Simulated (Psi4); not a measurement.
**GeTe (SMILES [Ge][Te]) at wB97X/def2-TZVP (core potential)**

What is the vertical singlet–triplet gap of GeTe at wB97X/def2-TZVP (core potential)? 

Program for the calculation: Psi4 1.11.

## (1) The molecule

GeTe has 2 atoms, charge 0, and is taken as a singlet. As SMILES, `[Ge][Te]`. Geometry: the measured bond length.

Bond lengths: Ge1–Te2 2.340 Å.

## (2) Energy and forces at wB97X/def2-TZVP (core potential)

calc.inp reads:

```
memory 1600 mb

molecule {
  0 1
  Ge
  Te 1 r2

  r2 = 2.340165
  units angstrom
  symmetry c1
}

set reference rks
set puream true
set e_convergence 1e-09
set d_convergence 1e-08
set scf_type pk
set dft_radial_points 99
set dft_spherical_points 590

e, wfn = gradient('wb97x/def2-TZVP', return_wfn=True)
oeprop(wfn, 'QUADRUPOLE', 'MAYER_INDICES', 'WIBERG_LOWDIN_INDICES')
print_variables()
```

Command:

```bash
$ psi4 -i calc.inp -o calc.out -n 1
```

calc.out:

```text
[...]
    !!!  WARNING: ECP capability is in beta. Please check occupations closely.  !!!
[...]
  Running in c1 symmetry.
[...]
  Nuclear repulsion =  173.666428561473225
[...]
  Multiplicity = 1
[...]
  Nalpha       = 28
  Nbeta        = 28
[...]
    Number of basis functions: 98
[...]
   @RKS iter   1: -2343.47956195657025   -4.19877e+00   3.12932e-02 ADIIS/DIIS
[...]
   @RKS iter  15: -2345.14152505839002   -6.36646e-12   2.71809e-09 DIIS
[...]
    Orbital Energies [Eh]
    ---------------------
    Doubly Occupied:
       1A   -398.586746     2A    -49.838770     3A    -44.361237
       4A    -44.361237     5A    -44.358220     6A     -6.353112
       7A     -6.348507     8A     -4.525195     9A     -4.525195
      10A     -4.516705    11A     -4.491210    12A     -4.491210
      13A     -4.490586    14A     -1.695170    15A     -1.693719
      16A     -1.693718    17A     -1.693515    18A     -1.693515
      19A     -1.355404    20A     -1.355404    21A     -1.348862
      22A     -1.348862    23A     -1.347907    24A     -0.751181
      25A     -0.552310    26A     -0.343316    27A     -0.331219
      28A     -0.331219
[...]
  @RKS Final Energy: -2345.14152505839002
   => Energetics <=
    Nuclear Repulsion Energy =            173.6664285614732250
    One-Electron Energy =               -3708.1424978336981439
    Two-Electron Energy =                1266.3040018559479449
    DFT Exchange-Correlation Energy =     -76.9694576421130705
    Empirical Dispersion Energy =           0.0000000000000000
    VV10 Nonlocal Energy =                  0.0000000000000000
    Total Energy =                      -2345.1415250583900161
[...]
  -Total Gradient:
     Atom            X                  Y                   Z
    ------   -----------------  -----------------  -----------------
       1        0.000000023438     0.000000002676    -0.009423283952
       2       -0.000000023492    -0.000000002682     0.009735417115
[...]
 Multipole Moments:
 ------------------------------------------------------------------------------------
     Multipole            Electronic (a.u.)      Nuclear  (a.u.)        Total (a.u.)
 ------------------------------------------------------------------------------------
 L = 1.  Multiply by 2.5417464519 to convert [e a0] to [Debye]
 Dipole X            :          0.0000002            0.0000000            0.0000002
 Dipole Y            :          0.0000000            0.0000000            0.0000000
 Dipole Z            :         51.1392357          -51.6995702           -0.5603345
 Magnitude           :                                                    0.5603345
 L = 2.  Multiply by 1.3450342976 to convert [e a0^2] to [Debye ang]
 Quadrupole XX       :        -32.7345956            0.0000000          -32.7345956
 Quadrupole XY       :          0.0000000            0.0000000            0.0000000
[...]
```

It took 22 s on 1 thread of Intel Xeon 6975P-C (Granite Rapids), shared host; peak memory 0.75 GiB.

## (3) The triplet, same level

input.inp reads:

```
memory 1.6 GB

molecule m {
  0 3
  Ge     0.000000     0.000000     0.000000
  Te     0.000000     0.000000     2.340165
  units angstrom
  symmetry c1
}

set basis def2-TZVP
set reference uks
set puream true
set e_convergence 1e-09
set d_convergence 1e-08
set scf_type pk
set dft_radial_points 99
set dft_spherical_points 590
set maxiter 100

E, wfn = gradient('wb97x', return_wfn=True)
oeprop(wfn, 'MAYER_INDICES', 'LOWDIN_CHARGES', 'WIBERG_LOWDIN_INDICES')
```

Command:

```bash
$ psi4 input.inp input.out -n 1
```

input.out:

```text
[...]
    !!!  WARNING: ECP capability is in beta. Please check occupations closely.  !!!
[...]
  Running in c1 symmetry.
[...]
  Nuclear repulsion =  173.666428561473225
[...]
  Multiplicity = 3
[...]
  Nalpha       = 29
  Nbeta        = 27
[...]
    Number of basis functions: 98
[...]
   @UKS iter   1: -2343.37605484720279   -4.09526e+00   3.13411e-02 ADIIS/DIIS
[...]
   @UKS iter  29: -2345.04584580298251    3.31966e-11   8.62376e-09 DIIS
[...]
   @S^2 Observed:                2.007144656E+00
[...]
    Orbital Energies [Eh]
    ---------------------
    Alpha Occupied:
       1A   -398.557453     2A    -49.810745     3A    -44.334547
       4A    -44.331440     5A    -44.331028     6A     -6.380991
       7A     -6.321865     8A     -4.528338     9A     -4.516489
      10A     -4.511527    11A     -4.502868    12A     -4.493084
      13A     -4.491493    14A     -1.730546    15A     -1.728192
      16A     -1.723310    17A     -1.714535    18A     -1.713923
      19A     -1.331009    20A     -1.328981    21A     -1.326632
      22A     -1.319828    23A     -1.318959    24A     -0.789164
      25A     -0.570364    26A     -0.386585    27A     -0.370434
      28A     -0.350932    29A     -0.234859
    Alpha Virtual:
[...]
  @UKS Final Energy: -2345.04584580298251
   => Energetics <=
    Nuclear Repulsion Energy =            173.6664285614732250
    One-Electron Energy =               -3708.2201781266403486
    Two-Electron Energy =                1266.4962467673060473
    DFT Exchange-Correlation Energy =     -76.9883430051219335
    Empirical Dispersion Energy =           0.0000000000000000
    VV10 Nonlocal Energy =                  0.0000000000000000
    Total Energy =                      -2345.0458458029829671
[...]
 Multipole Moments:
 ------------------------------------------------------------------------------------
     Multipole            Electronic (a.u.)      Nuclear  (a.u.)        Total (a.u.)
 ------------------------------------------------------------------------------------
 L = 1.  Multiply by 2.5417464519 to convert [e a0] to [Debye]
 Dipole X            :         -0.0000141            0.0000000           -0.0000141
 Dipole Y            :         -0.0000007            0.0000000           -0.0000007
 Dipole Z            :         51.8516364          -51.6995702            0.1520662
 Magnitude           :                                                    0.1520662
[...]
  -Total Gradient:
     Atom            X                  Y                   Z
    ------   -----------------  -----------------  -----------------
       1        0.000000028538     0.000000001481     0.075030751684
       2       -0.000000028121    -0.000000001456    -0.074877202421
[...]
```

It took 30 s on 1 thread of Intel Xeon 6975P-C (Granite Rapids), shared host; peak memory 0.74 GiB.

## (4) Summary of results

At wB97X/def2-TZVP (core potential):

| quantity | value |
| --- | --- |
| singlet: total energy | -2345.14153 Eh |
| singlet: dipole moment | 1.42 D |
| singlet: HOMO energy | -9.01 eV |
| singlet: LUMO energy | -0.72 eV |
| singlet: HOMO–LUMO gap | 8.30 eV |
| singlet: largest force on an atom | 0.501 eV/Å |
| triplet: total energy | -2345.04585 Eh |
| triplet: dipole moment | 0.39 D |
| triplet: HOMO energy (highest over α and β) | -6.39 eV |
| triplet: LUMO energy (lowest over α and β) | -3.50 eV |
| triplet: ⟨S²⟩ | 2.007 |
| triplet: largest force on an atom | 3.858 eV/Å |
| vertical energy of the triplet above the singlet | 2.604 eV |

**Reading.** At this shape the triplet lies 2.60 eV (60 kcal/mol) above the singlet. The largest force (singlet) is 0.50 eV/Å: the shape isn't a stationary point for this species at this level.
